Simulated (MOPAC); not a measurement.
# C2H6Cl2S2Sn (SMILES C[S][Sn]([Cl])([Cl])[S]C) at PM6

Aim: a geometry optimisation of C2H6Cl2S2Sn. 

The results are computed with MOPAC 23.2.5.

8 further runs of the same task are left out: 2 that didn't finish, 6 set aside as unsound or not needed.

**1. The structure to begin with**

The species is C2H6Cl2S2Sn (13 atoms), meant as a singlet with charge 0. SMILES: `C[S][Sn]([Cl])([Cl])[S]C`. All atoms were displaced at random from a relaxed shape. The run starts from this shape.

Bond lengths: C1–S2 1.821 Å, S2–Sn3 2.358 Å, Sn3–Cl4 2.309 Å, Sn3–Cl5 2.326 Å, Sn3–S6 2.370 Å, S6–C7 1.823 Å, C1–H8 1.093 Å, C1–H9 1.079 Å, C1–H10 1.092 Å, C7–H11 1.078 Å, C7–H12 1.103 Å, C7–H13 1.096 Å. Some angles: C1–S2–Sn3 98.0°, S2–Sn3–Cl4 106.0°, S2–Sn3–Cl5 110.7°, S2–Sn3–S6 114.2°, Cl4–Sn3–Cl5 109.0°, Cl4–Sn3–S6 111.2°, Cl5–Sn3–S6 105.6°, Sn3–S6–C7 96.9°, S2–C1–H8 110.4°, S2–C1–H9 111.7°.

**2. A geometry optimisation at PM6**

File input.mop:

```
PM6 GRADIENTS EF CYCLES=300 PRECISE GNORM=0.01 DISP AUX(PRECISION=6) THREADS=1
C2H6Cl2S2Sn

C      1.823655     0.479245     1.525218
S      1.903128     0.467974    -0.294047
Sn    -0.298315     1.194245    -0.724772
Cl    -0.473361     1.373008    -3.020214
Cl    -0.678814     3.281295     0.230174
S     -1.978408    -0.226990     0.155604
C     -1.491053    -1.729714    -0.754455
H      1.012384    -0.163170     1.875693
H      1.716606     1.480243     1.912966
H      2.766711     0.046067     1.864472
H     -1.692079    -1.610485    -1.807103
H     -2.138713    -2.540469    -0.380878
H     -0.450738    -2.027415    -0.581720
```

Command:

```
mopac input.mop
```

input.out:

```text
MOPAC v23.2.5
PM6 CALCULATION RESULTS
[...]
 *  GNORM      - EXIT WHEN GRADIENT NORM DROPS BELOW 0.010
[...]
           Empirical Formula: C2 H6 S2 Sn Cl2  =    13 atoms
      MOLECULAR POINT GROUP   :   C2
[...]
 CYCLE:     1 TIME:   0.023 TIME LEFT:  2.00D  GRAD.:    46.150 HEAT: -75.93536
[...]
 CYCLE:   203 TIME:   0.016 TIME LEFT:  2.00D  GRAD.:     0.007 HEAT: -79.72909
[...]
     SCF FIELD WAS ACHIEVED
[...]
                              SUM =        -79.72909 KCAL/MOL = FINAL HEAT OF FORMATION
          TOTAL ENERGY            =      -1261.76751 EV
          ELECTRONIC ENERGY       =      -4680.26732 EV
          CORE-CORE REPULSION     =       3418.49981 EV
          COSMO AREA              =        199.88 SQUARE ANGSTROMS
          COSMO VOLUME            =        213.27 CUBIC ANGSTROMS
          GRADIENT NORM           =          0.00717          =       0.00199 PER ATOM
          IONIZATION POTENTIAL    =          9.729004 EV
          HOMO LUMO ENERGIES (EV) =         -9.729 -2.417
          NO. OF FILLED LEVELS    =         22
          MOLECULAR WEIGHT        =        283.7854         POINT GROUP:  C2
[...]
                             CARTESIAN COORDINATES
   1    C        2.550208044     1.945912145     0.947881802
   2    S        1.957144158     0.262869272     0.647018912
   3   Sn       -0.169138710     0.681857218    -0.408397219
   4   Cl        0.056537902     1.068077218    -2.710095548
   5   Cl       -0.994327611     2.712093759     0.425325113
   6    S       -1.744709338    -1.118778215    -0.115450455
   7    C       -2.806953376    -0.910276469    -1.565635961
   8    H        1.812415694     2.568159721     1.471666145
   9    H        2.846054688     2.446423825     0.017807928
  10    H        3.441445680     1.877210319     1.590350535
  11    H       -3.447049943    -0.023877148    -1.478203843
  12    H       -3.462155808    -1.792473699    -1.630578821
  13    H       -2.238027708    -0.851457041    -2.503043827
[...]
              NET ATOMIC CHARGES AND DIPOLE CONTRIBUTIONS
  ATOM NO.   TYPE          CHARGE      No. of ELECS.   s-Pop       p-Pop       d-Pop
    1          C          -0.475903        4.4759     1.10101     3.37489
    2          S          -0.330240        6.3302     1.94425     4.26568     0.12031
    3         Sn           1.358113        2.6419     1.17610     1.46579
    4         Cl          -0.426820        7.4268     1.99713     5.42762     0.00207
    5         Cl          -0.426815        7.4268     1.99713     5.42761     0.00207
    6          S          -0.330238        6.3302     1.94425     4.26568     0.12031
    7          C          -0.475904        4.4759     1.10101     3.37490
    8          H           0.185053        0.8149     0.81495
    9          H           0.180689        0.8193     0.81931
   10          H           0.188161        0.8118     0.81184
   11          H           0.180690        0.8193     0.81931
   12          H           0.188161        0.8118     0.81184
[...]
 DIPOLE           X         Y         Z       TOTAL
 POINT-CHG.     0.150    -0.606     0.368     0.725
 HYBRID        -0.028     0.113    -0.069     0.135
 SUM            0.122    -0.493     0.300     0.590
[...]
 * JOB ENDED NORMALLY *
[...]
```

Run time: 4.8 s. Hardware: 1 thread of Arm Neoverse N1, shared host.

Steps, from the record of the run:

```tsv
step	energy from the first frame kept (eV)	largest force (eV/Å)
0	0.0000	0.9910
9	-0.1021	0.2657
18	-0.1128	0.0297
27	-0.1144	0.0210
36	-0.1153	0.0180
45	-0.1167	0.0156
54	-0.1187	0.0324
63	-0.1201	0.0490
72	-0.1245	0.0388
81	-0.1297	0.0474
90	-0.1371	0.0444
99	-0.1393	0.0203
108	-0.1401	0.0727
117	-0.1434	0.0388
126	-0.1448	0.0801
135	-0.1502	0.0219
144	-0.1582	0.0769
153	-0.1615	0.0346
162	-0.1628	0.0168
171	-0.1639	0.0302
180	-0.1643	0.0018
189	-0.1643	0.0088
198	-0.1645	0.0005
202	-0.1645	0.0001
```

After the run. Bond lengths: C1–S2 1.810 Å, S2–Sn3 2.411 Å, Sn3–Cl4 2.345 Å, Sn3–Cl5 2.345 Å, Sn3–S6 2.411 Å, S6–C7 1.810 Å, C1–H8 1.098 Å, C1–H9 1.097 Å, C1–H10 1.101 Å, C7–H11 1.097 Å, C7–H12 1.101 Å, C7–H13 1.098 Å. Some angles: C1–S2–Sn3 101.5°, S2–Sn3–Cl4 111.9°, S2–Sn3–Cl5 107.8°, S2–Sn3–S6 113.2°, Cl4–Sn3–Cl5 103.9°, Cl4–Sn3–S6 107.8°, Cl5–Sn3–S6 111.9°, Sn3–S6–C7 101.5°, S2–C1–H8 112.7°, S2–C1–H9 111.8°.

**3. Outcome**

At PM6:

| quantity | value |
| --- | --- |
| total energy at the end | -46.36910 Eh |
| dipole moment | 0.59 D |
| HOMO energy | -9.73 eV |
| LUMO energy | -2.42 eV |
| HOMO–LUMO gap | 7.31 eV |
| heat of formation | -79.7 kcal/mol |

**Reading.** At the final geometry: Bond lengths: C1–S2 1.810 Å, S2–Sn3 2.411 Å, Sn3–Cl4 2.345 Å, Sn3–Cl5 2.345 Å, Sn3–S6 2.411 Å, S6–C7 1.810 Å, C1–H8 1.098 Å, C1–H9 1.097 Å, C1–H10 1.101 Å, C7–H11 1.097 Å, C7–H12 1.101 Å, C7–H13 1.098 Å. Some angles: C1–S2–Sn3 101.5°, S2–Sn3–Cl4 111.9°, S2–Sn3–Cl5 107.8°, S2–Sn3–S6 113.2°, Cl4–Sn3–Cl5 103.9°, Cl4–Sn3–S6 107.8°, Cl5–Sn3–S6 111.9°, Sn3–S6–C7 101.5°, S2–C1–H8 112.7°, S2–C1–H9 111.8°. The optimisation took 202 steps and changed the energy by -0.165 eV.
